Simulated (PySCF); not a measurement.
**C₂H₇BNP: runs on many settings**

Aim: see how C₂H₇BNP (`C[B@@H-]([PH3+])C#N`) answers to the choice of functional, basis, grid and SCF options.

Programs: PySCF 2.14.0, with density-fitted response routines of our own. Each step states its level of theory. These are calculated values for one molecule in the gas phase, unless marked as measured. Atoms count from 0, in the outputs and in this text.

## Step 1: The molecule as given

12 atoms, charge 0, multiplicity 1; geometry from: GFN2-xTB.

Bonds of the start (Å): C0–B1 1.63, B1–P2 1.94, B1–C3 1.56, C3–N4 1.15, C0–H5 1.09, C0–H6 1.09, C0–H7 1.09, B1–H8 1.19, P2–H9 1.38, P2–H10 1.38, P2–H11 1.38.

## Step 2: Shielding tensors: PBE0/pcSseg-1

The job: settings as JSON, then the geometry in Å.

```
{"job": {"kind": "nmr", "xc": "PBE0", "basis": "pcSseg-1"}, "charge": 0, "multiplicity": 1}
C     -1.241265    -0.926943    -0.083416
B     -0.407546     0.373359     0.440138
P      1.472348    -0.024023     0.169693
C     -0.576941     1.616742    -0.478980
N     -0.697959     2.530888    -1.163714
H     -1.032658    -1.164603    -1.127544
H     -1.022338    -1.817885     0.506080
H     -2.312101    -0.752609    -0.007781
H     -0.546796     0.648724     1.592073
H      1.861785    -0.328602    -1.120144
H      2.428692     0.936916     0.437561
H      2.075978    -1.092649     0.810006
```

Method: GIAO PBE0/pcSseg-1 NMR shielding, non-relativistic, gas phase.

Launch:

```
> OMP_NUM_THREADS=1 python probes_run.py task.json out
```

The driver reads the jobs from task.json and runs them one after another.

Output:

```text
coarse grid: 10288 points
cycle   1  E = -500.9070142317  dE =  4.050e-01  |g| = 4.710e-01  |ddm| = 2.983e+00
cycle   2  E = -500.8549032690  dE =  5.211e-02  |g| = 6.950e-01  |ddm| = 1.325e+00
cycle   3  E = -500.9672582490  dE = -1.124e-01  |g| = 1.787e-01  |ddm| = 6.945e-01
cycle   4  E = -500.9744319899  dE = -7.174e-03  |g| = 4.472e-02  |ddm| = 1.650e-01
cycle   5  E = -500.9748636513  dE = -4.317e-04  |g| = 1.092e-02  |ddm| = 4.118e-02
cycle   6  E = -500.9748970557  dE = -3.340e-05  |g| = 1.271e-03  |ddm| = 1.326e-02
cycle   7  E = -500.9748974792  dE = -4.235e-07  |g| = 3.028e-04  |ddm| = 1.745e-03
final grid: 94152 points
cycle   8  E = -501.0025075931  dE = -2.575e-05  |g| = 6.042e-03  |ddm| = 2.372e-02
cycle   9  E = -501.0025054441  dE =  2.149e-06  |g| = 6.718e-03  |ddm| = 1.263e-02
cycle  10  E = -501.0025174562  dE = -1.201e-05  |g| = 4.832e-04  |ddm| = 6.762e-03
cycle  11  E = -501.0025175164  dE = -6.020e-08  |g| = 1.058e-04  |ddm| = 6.202e-04
cycle  12  E = -501.0025175189  dE = -2.513e-09  |g| = 4.530e-05  |ddm| = 1.560e-04
cycle  13  E = -501.0025175191  dE = -2.325e-10  |g| = 3.297e-05  |ddm| = 4.571e-05
cycle  14  E = -501.0025175193  dE = -2.406e-10  |g| = 1.701e-06  |ddm| = 2.353e-05
converged SCF energy = -501.0025175193

GIAO shielding tensors (ppm)
atom      isotropic    diamagn.    paramagn.     s11        s22        s33       span
  0 C      186.359     247.832     -61.474    181.333    187.105    190.637      9.304
  1 B      142.985     184.929     -41.944    133.486    143.964    151.505     18.019
  2 P      482.752     967.494    -484.741    444.826    459.731    543.700     98.873
  3 C       53.691     261.168    -207.477    -69.799    -61.080    291.951    361.751
  4 N      -71.040     339.313    -410.353   -261.090   -233.737    281.707    542.797
  5 H       31.791      30.296       1.496     27.880     30.069     37.426      9.546
  6 H       31.902      30.096       1.806     27.371     29.331     39.004     11.633
  7 H       30.905      28.927       1.977     26.432     27.803     38.478     12.046
  8 H       29.559      27.662       1.897     27.467     27.858     33.353      5.886
  9 H       28.115      30.023      -1.908     24.769     24.958     34.617      9.848
 10 H       27.768      29.054      -1.286     23.740     24.110     35.455     11.715
 11 H       28.060      29.298      -1.238     23.945     24.372     35.863     11.918
```

Run time: 13 s. Hardware: 1 thread of AMD EPYC 7R13, shared host; peak memory 0.58 GiB.

The references, computed at this level on geometries of the same kind, shield at (ppm): ¹H TMS 31.72, ¹³C TMS 186.9, ¹⁵N NH3 267.7, ³¹P H3PO4 318.4, ¹¹B BF3·OEt2 100.1. Their shielding less the atom's gives the shift. The references are single molecules in the gas phase, so shifts against H2O, NH3, PH3, H3PO4 or CFCl3 are not on the usual liquid scales and can be off by tens of ppm. Atoms listed in one row are averaged.

```csv
atoms,environment,σ (ppm),δ (ppm),δ scaled to CDCl3
C3,nitrile carbon,53.7,133.2,128.1
C0,methyl carbon bonded to B,186.4,0.6,-1.4
"H9, H10, H11",hydrogen on a phosphorus bonded to B,27.98,3.74,–
H8,"hydrogen on a boron bonded to 2 C, P",29.56,2.16,–
"H5, H6, H7",hydrogen on a methyl carbon bonded to B,31.53,0.18,0.28
B1,"boron bonded to 2 C, P, H",143.0,-42.9,–
P2,"phosphorus bonded to B, 3 H",482.8,-164.4,–
N4,nitrile nitrogen,-71.0,338.8,–
```

The scaled column applies a straight-line fit of computed shieldings to shifts measured in CDCl3 (root-mean-square error 0.16 ppm for H, 1.9 ppm for C).

Charges from the same density, by scheme (e):

```csv
atoms,Mulliken,IAO,Hirshfeld,ESP fit
C0,-0.45,-0.54,-0.19,-0.50
B1,-0.07,-0.32,-0.02,0.35
P2,0.11,0.58,0.34,0.15
C3,-0.09,0.04,-0.01,0.14
N4,-0.26,-0.27,-0.26,-0.46
```

Mayer bond orders: C0–B1 1.01, B1–P2 0.72, B1–C3 0.86, C3–N4 2.96.

The fields below are evaluated on a grid from the run's orbitals.

Frontier orbitals at PBE0/pcSseg-1, with the share of their density that lies nearest to each atom:

```csv
orbital,energy (eV),lies on
HOMO,-8.39,N4 35 %; C3 18 %; H8 15 %
LUMO,-0.29,H11 31 %; P2 24 %; N4 12 %
```

ELF in a plane through or near 7 of the atoms.

Ten even steps from ' ' (0.00) to '@' (1.00):
```
                                                        
                                                        
                                                        
                                                        
                ..::..          ..::..                  
            ::**@@@@%%::      --%%@@@@++                
            ##@@@@@@@@##    ..##@@@@@@%%..              
            ++%%@@@@@@##::  ..++@@@@@@**....            
            ::--**::::--**--::++++----##@@@@##--        
        ==##@@%%--%%**::@@##++%%%%::++@@@@@@@@##        
      ..@@@@@@@@@@--..##%%==..::##**++%%@@@@@@++        
        %%@@@@@@@@==----==##%%%%++..    --==..          
          --**++..    ::****::==##--..                  
                    ..++##**::--##++--                  
                    ::==**##%%%%**==--..                
                    ::==**######**==::                  
                      --**##%%##**--..                  
                        --==++==::                      
                                                        
                                                        
```
The map spans 10.4 Å across and 10.8 Å up, centred on the molecule. Atoms in the plane (x, y in Å): C0 (1.4, 0.6), P2 (-1.4, 0.4), C3 (0.2, -1.8), H6 (1.4, 1.7), H7 (2.4, 0.3), H10 (-2.6, -0.3), H11 (-1.8, 1.6).

On the surface of density 0.002 e/bohr³ the electrostatic potential runs from -2.15 V near N4 to 1.97 V near H11.

## Step 3: Excited states and response: PBE0/def2-SVPD

Settings changed since step 2:

```diff
@@ -1,2 +1,2 @@
-{"job": {"kind": "nmr", "xc": "PBE0", "basis": "pcSseg-1"}, "charge": 0, "multiplicity": 1}
+{"job": {"kind": "uv", "xc": "PBE0", "basis": "def2-SVPD", "nstates": 6, "ntriplets": 2}, "charge": 0, "multiplicity": 1}
 C     -1.241265    -0.926943    -0.083416
```

With the program's defaults for keys left out, this is: TDDFT PBE0/def2-SVPD, vertical, gas phase, core orbitals frozen in the response.

Output:

```text
coarse grid: 10288 points
cycle   1  E = -500.6989868330  dE =  3.750e-01  |g| = 4.502e-01  |ddm| = 4.330e+00
cycle   2  E = -500.6459530693  dE =  5.303e-02  |g| = 6.756e-01  |ddm| = 1.715e+00
cycle   3  E = -500.7570064742  dE = -1.111e-01  |g| = 1.706e-01  |ddm| = 9.530e-01
cycle   4  E = -500.7636980856  dE = -6.692e-03  |g| = 4.395e-02  |ddm| = 2.005e-01
cycle   5  E = -500.7641297804  dE = -4.317e-04  |g| = 9.929e-03  |ddm| = 5.569e-02
cycle   6  E = -500.7641598778  dE = -3.010e-05  |g| = 1.301e-03  |ddm| = 1.703e-02
cycle   7  E = -500.7641603574  dE = -4.796e-07  |g| = 2.769e-04  |ddm| = 2.551e-03
final grid: 94152 points
cycle   8  E = -500.8217050287  dE = -2.325e-05  |g| = 5.995e-03  |ddm| = 8.295e-02
cycle   9  E = -500.8217025681  dE =  2.461e-06  |g| = 6.709e-03  |ddm| = 1.850e-02
cycle  10  E = -500.8217152172  dE = -1.265e-05  |g| = 5.000e-04  |ddm| = 9.242e-03
cycle  11  E = -500.8217152790  dE = -6.183e-08  |g| = 1.778e-04  |ddm| = 9.177e-04
cycle  12  E = -500.8217152836  dE = -4.600e-09  |g| = 1.231e-04  |ddm| = 2.883e-04
cycle  13  E = -500.8217152869  dE = -3.294e-09  |g| = 1.791e-05  |ddm| = 1.394e-04
cycle  14  E = -500.8217152870  dE = -9.982e-11  |g| = 2.272e-06  |ddm| = 3.561e-05
converged SCF energy = -500.8217152870

Static polarisability (au): isotropic 69.532, principal 57.715 71.854 79.028

Singlet excitations
state   eV       nm        f      main configurations
  1   6.5946    188.0   0.00273   H->L 0.92
  2   7.0563    175.7   0.04393   H-1->L 0.73, H->L+4 0.08
  3   7.2633    170.7   0.02171   H->L+2 0.90
  4   7.3287    169.2   0.02040   H->L+1 0.85
  5   7.3765    168.1   0.01229   H-1->L+2 0.71, H-1->L+1 0.16
  6   7.4560    166.3   0.05033   H-1->L+1 0.62, H-1->L+2 0.25

Triplet excitations (Tamm-Dancoff, eV): 5.8560 6.2083
```

Wall time 13 s (1 thread of AMD EPYC 7R13, shared host); peak memory 0.71 GiB.

Frontier orbitals and where they lie:

```csv
orbital,eV,atoms
HOMO−3,-9.88,"N4 22 %, C3 21 %, C0 18 %"
HOMO−2,-9.38,"N4 60 %, C3 18 %, B1 8 %"
HOMO−1,-8.61,"N4 34 %, C3 25 %, B1 11 %"
HOMO,-8.44,"N4 31 %, C3 22 %, B1 16 %"
LUMO,-0.36,"P2 34 %, H11 25 %, N4 14 %"
LUMO+1,-0.14,"P2 30 %, H10 16 %, H9 16 %"
LUMO+2,-0.10,"P2 47 %, H9 14 %, H10 14 %"
```

With each of the 6 states as a Gaussian band of 0.4 eV half-width at 1/e, the curve within the window shown has maxima at 170 nm (ε 5,200) L/(mol cm). Beyond the last state computed it falls off for lack of states. The curve at chosen wavelengths:

| nm | ε (L/mol/cm) |
| --- | --- |
| 160 | 1904 |
| 162 | 2798 |
| 164 | 3709 |
| 166 | 4481 |
| 167 | 4773 |
| 169 | 5114 |
| 171 | 5114 |
| 173 | 4810 |
| 175 | 4282 |
| 177 | 3626 |
| 178 | 3279 |
| 180 | 2595 |
| 182 | 1973 |
| 184 | 1447 |
| 186 | 1029 |
| 188 | 713 |
| 189 | 589 |
| 191 | 398 |
| 193 | 266 |
| 195 | 177 |
| 197 | 117 |
| 199 | 77 |
| 200 | 63 |
| 202 | 41 |
| 204 | 26 |
| 206 | 17 |

Leading natural transition orbitals of singlet state 6: the hole lies on N4 35 %; C3 19 %; P2 11 %; the particle on H10 25 %; H11 18 %; H9 10 %.

Leading natural transition orbitals of singlet state 1: the hole lies on N4 40 %; C3 21 %; H8 14 %; the particle on N4 21 %; H11 21 %; C3 18 %.

Further results of this job:

```csv
property,computed
dipole moment (D),6.41
polarisability (Å³),10.30
HOMO–LUMO gap (eV),8.08
−ε(HOMO) (eV),8.44
```

## Step 4: TDDFT and polarisability: PBE0/3-21G

Settings changed since step 3:

```diff
@@ -1,2 +1,2 @@
-{"job": {"kind": "uv", "xc": "PBE0", "basis": "def2-SVPD", "nstates": 6, "ntriplets": 2}, "charge": 0, "multiplicity": 1}
+{"job": {"kind": "uv", "xc": "PBE0", "basis": "3-21G", "nstates": 1, "ntriplets": 0, "tda": true, "scf": {"guess": "huckel"}}, "charge": 0, "multiplicity": 1}
 C     -1.241265    -0.926943    -0.083416
```

With the program's defaults for keys left out, this is: TDA PBE0/3-21G, vertical, gas phase, core orbitals frozen in the response.

Output:

```text
final grid: 94152 points
cycle   1  E = -491.2736457605  dE =  4.287e+00  |g| = 4.089e+00  |ddm| = 1.464e+01
cycle   2  E = -467.1091508039  dE =  2.416e+01  |g| = 7.285e+00  |ddm| = 2.748e+01
cycle   3  E = -497.8118398981  dE = -3.070e+01  |g| = 1.421e+00  |ddm| = 2.293e+01
cycle   4  E = -498.1485512428  dE = -3.367e-01  |g| = 8.903e-01  |ddm| = 2.827e+00
cycle   5  E = -498.3782515378  dE = -2.297e-01  |g| = 2.342e-01  |ddm| = 1.015e+00
cycle   6  E = -498.3898540366  dE = -1.160e-02  |g| = 1.283e-01  |ddm| = 3.647e-01
cycle   7  E = -498.3935895430  dE = -3.736e-03  |g| = 2.043e-02  |ddm| = 1.461e-01
cycle   8  E = -498.3936790148  dE = -8.947e-05  |g| = 4.277e-03  |ddm| = 1.785e-02
cycle   9  E = -498.3936836306  dE = -4.616e-06  |g| = 5.976e-04  |ddm| = 4.900e-03
cycle  10  E = -498.3936837231  dE = -9.249e-08  |g| = 1.480e-04  |ddm| = 9.781e-04
cycle  11  E = -498.3936837284  dE = -5.286e-09  |g| = 2.574e-05  |ddm| = 2.178e-04
cycle  12  E = -498.3936837286  dE = -1.971e-10  |g| = 5.194e-06  |ddm| = 3.861e-05
converged SCF energy = -498.3936837286

Static polarisability (au): isotropic 54.929, principal 44.009 56.699 64.080

Singlet excitations
state   eV       nm        f      main configurations
  1   6.9318    178.9   0.00341   H->L 0.90
```

Wall time 2.4 s (1 thread of AMD EPYC 7R13, shared host); peak memory 0.46 GiB.

Key values: HOMO -8.09 eV, LUMO 0.29 eV; lowest singlet 6.93 eV.

## Step 5: J couplings: PBE0/def2-TZVP

Settings changed since step 4:

```diff
@@ -1,2 +1,2 @@
-{"job": {"kind": "uv", "xc": "PBE0", "basis": "3-21G", "nstates": 1, "ntriplets": 0, "tda": true, "scf": {"guess": "huckel"}}, "charge": 0, "multiplicity": 1}
+{"job": {"kind": "j", "xc": "PBE0", "basis": "def2-TZVP", "grid": 4}, "charge": 0, "multiplicity": 1}
 C     -1.241265    -0.926943    -0.083416
```

With the program's defaults for keys left out, this is: PBE0/def2-TZVP indirect spin-spin coupling, non-relativistic, gas phase.

Output:

```text
coarse grid: 10288 points
cycle   1  E = -501.0437664844  dE =  3.947e-01  |g| = 4.933e-01  |ddm| = 2.486e+00
cycle   2  E = -500.9840720797  dE =  5.969e-02  |g| = 7.254e-01  |ddm| = 1.194e+00
cycle   3  E = -501.1071567501  dE = -1.231e-01  |g| = 1.865e-01  |ddm| = 7.126e-01
cycle   4  E = -501.1144970197  dE = -7.340e-03  |g| = 5.656e-02  |ddm| = 1.354e-01
cycle   5  E = -501.1152091614  dE = -7.121e-04  |g| = 1.076e-02  |ddm| = 3.788e-02
cycle   6  E = -501.1152409323  dE = -3.177e-05  |g| = 2.013e-03  |ddm| = 1.029e-02
cycle   7  E = -501.1152419942  dE = -1.062e-06  |g| = 3.966e-04  |ddm| = 2.053e-03
final grid: 252232 points
cycle   8  E = -501.1065228765  dE = -4.426e-05  |g| = 7.011e-03  |ddm| = 5.393e-02
cycle   9  E = -501.1065202544  dE =  2.622e-06  |g| = 7.417e-03  |ddm| = 1.221e-02
cycle  10  E = -501.1065342689  dE = -1.401e-05  |g| = 6.867e-04  |ddm| = 6.408e-03
cycle  11  E = -501.1065343779  dE = -1.091e-07  |g| = 1.942e-04  |ddm| = 5.876e-04
cycle  12  E = -501.1065343841  dE = -6.169e-09  |g| = 1.238e-04  |ddm| = 2.327e-04
cycle  13  E = -501.1065343870  dE = -2.909e-09  |g| = 4.204e-05  |ddm| = 8.325e-05
cycle  14  E = -501.1065343874  dE = -4.163e-10  |g| = 2.953e-06  |ddm| = 2.617e-05
converged SCF energy = -501.1065343874

Indirect spin-spin couplings (Hz)
  i      j    bonds     total        FC       PSO       DSO        SD
  0 C    1 B    1     44.230    43.943    -0.432     0.231     0.488
  0 C    2 P    2      0.284     1.131    -0.533     0.018    -0.331
  0 C    3 C    2     -2.421    -2.377    -0.095     0.052         -
  0 C    4 N    3     -0.416    -0.444     0.029     0.026    -0.027
  0 C    5 H    1    112.401   110.014     1.779     0.608         -
  0 C    6 H    1    110.540   108.123     1.829     0.587         -
  0 C    7 H    1    120.038   117.852     1.622     0.564         -
  0 C    8 H    2     -4.781    -4.808     0.092    -0.065         -
  0 C    9 H    3      1.202     1.227     0.029    -0.053         -
  0 C   10 H    3      9.866    10.107     0.226    -0.467         -
  0 C   11 H    3     -0.255    -0.206     0.055    -0.105         -
  1 B    2 P    1     32.368    34.531    -4.076     0.229     1.685
  1 B    3 C    1     71.154    71.448    -0.944     0.320     0.329
  1 B    4 N    2     -0.196     0.001    -0.167     0.071    -0.100
  1 B    5 H    2     -5.893    -5.893     0.058    -0.119     0.061
  1 B    6 H    2     -5.196    -5.221     0.048    -0.111     0.088
  1 B    7 H    2     -3.385    -3.528     0.122    -0.100     0.121
  1 B    8 H    1    107.829   107.225    -0.617     1.122     0.099
  1 B    9 H    2     -0.614    -0.400     0.229    -0.440    -0.003
  1 B   10 H    2     -0.116     0.147     0.238    -0.498    -0.003
  1 B   11 H    2      2.783     3.025     0.255    -0.502     0.005
  2 P    3 C    2     -3.600    -3.435     0.217     0.089    -0.470
  2 P    4 N    3     -3.002    -2.867     0.359     0.034    -0.528
  2 P    5 H    3     12.238    12.420    -0.132     0.048    -0.098
  2 P    6 H    3      9.398     9.618    -0.122     0.008    -0.106
  2 P    7 H    3     58.703    58.570     0.520    -0.524     0.137
  2 P    8 H    2     -2.237    -2.333    -0.448    -0.056     0.601
  2 P    9 H    1    291.461   288.464     2.622     0.346     0.030
  2 P   10 H    1    286.185   283.275     2.564     0.318     0.028
  2 P   11 H    1    267.457   264.313     2.847     0.311    -0.014
  3 C    4 N    1    -14.125    -9.451     0.893     0.011    -5.578
  3 C    5 H    3      2.554     2.470    -0.082     0.166         -
  3 C    6 H    3     10.386    10.400     0.251    -0.264         -
  3 C    7 H    3      2.664     2.608    -0.049     0.104         -
  3 C    8 H    2     -9.063    -9.121    -0.085     0.143         -
  3 C    9 H    3      0.693     0.688    -0.044     0.049         -
  3 C   10 H    3      0.184     0.188    -0.036     0.032         -
  3 C   11 H    3     12.709    12.898     0.246    -0.434         -
  4 N    6 H    4     -0.269    -0.261    -0.180     0.155     0.018
  4 N    8 H    3     -0.881    -0.718    -0.328     0.160     0.006
  4 N   11 H    4     -0.289    -0.346    -0.122     0.178    -0.000
  5 H    6 H    2    -11.988   -11.998     2.493    -2.483         -
  5 H    7 H    2    -14.188   -14.165     2.457    -2.480         -
  5 H    8 H    3     10.048    10.502     1.560    -2.014         -
  5 H   10 H    4     -0.938    -0.235     1.008    -1.711         -
  5 H   11 H    4     -0.410    -0.178     0.409    -0.642         -
  6 H    7 H    2    -14.215   -14.174     2.520    -2.562         -
  6 H    8 H    3      2.877     2.852     0.312    -0.287         -
  6 H    9 H    4     -0.452    -0.254     0.413    -0.611         -
  6 H   10 H    4     -0.907    -0.193     1.032    -1.745         -
  7 H    8 H    3      3.405     3.420     0.398    -0.413         -
  7 H    9 H    4     -1.142    -0.841     0.934    -1.235         -
  7 H   10 H    4      6.260     6.790     1.127    -1.658         -
  7 H   11 H    4     -1.201    -0.858     0.965    -1.309         -
  8 H    9 H    3     16.759    17.721     1.452    -2.414         -
  8 H   10 H    3      0.317     0.601     0.439    -0.723         -
  8 H   11 H    3     -0.368    -0.050     0.498    -0.815         -
  9 H   10 H    2     -9.945    -9.421     1.206    -1.729         -
  9 H   11 H    2     -8.937    -8.414     1.219    -1.742         -
 10 H   11 H    2     -8.331    -7.780     1.275    -1.827         -
```

It took 27 s on 1 thread of AMD EPYC 7R13, shared host; peak memory 0.82 GiB.

This basis has no tight s functions, so the Fermi-contact terms are rough.

A choice of the couplings up to four bonds, sorted by the number of bonds, with means over like pairs; isotopes 11B, 13C, 1H, 15N, 31P:

```csv
pair,bonds,J (Hz),Fermi contact (Hz)
P2–H9,1,281.7,278.7
C0–H5,1,114.3,112.0
B1–H8,1,107.8,107.2
B1–C3,1,71.2,71.4
C0–B1,1,44.2,43.9
B1–P2,1,32.4,34.5
C3–N4,1,-14.1,-9.5
H5–H6,2,-13.5,-13.4
H9–H10,2,-9.1,-8.5
C3–H8,2,-9.1,-9.1
B1–H5,2,-4.8,-4.9
C0–H8,2,-4.8,-4.8
P2–C3,2,-3.6,-3.4
C0–C3,2,-2.4,-2.4
P2–H8,2,-2.2,-2.3
P2–H5,3,26.8,26.9
H8–H9,3,5.6,6.1
H5–H8,3,5.4,5.6
C3–H5,3,5.2,5.2
C3–H9,3,4.5,4.6
C0–H9,3,3.6,3.7
P2–N4,3,-3.0,-2.9
```

Means hide unlike values in this fixed geometry: P2–H5 from 9.4 to 58.7 Hz; H8–H9 from -0.4 to 16.8 Hz; H5–H8 from 2.9 to 10.0 Hz. They hold only if the pairs exchange fast.

The spin-dipole term was solved for some atoms only; pairs without it lack that part.

Quadrupole couplings from the field gradients of the same density:

```csv
atom,isotope,eQq/h (MHz),η
N4,14N,-5.010,0.10
B1,11B,1.937,0.59
```

Shifts (PBE0/pcSseg-1, scaled to CDCl3 for protons on carbon, raw for the others) and these couplings together give the proton spectrum at 300 MHz below. Couplings to quadrupolar nuclei are left out.

¹H NMR δ 3.74 (m, 3H), 2.16 (br, 1H), 0.28 (m, 3H).

(Part 1 of 2 ends here.)
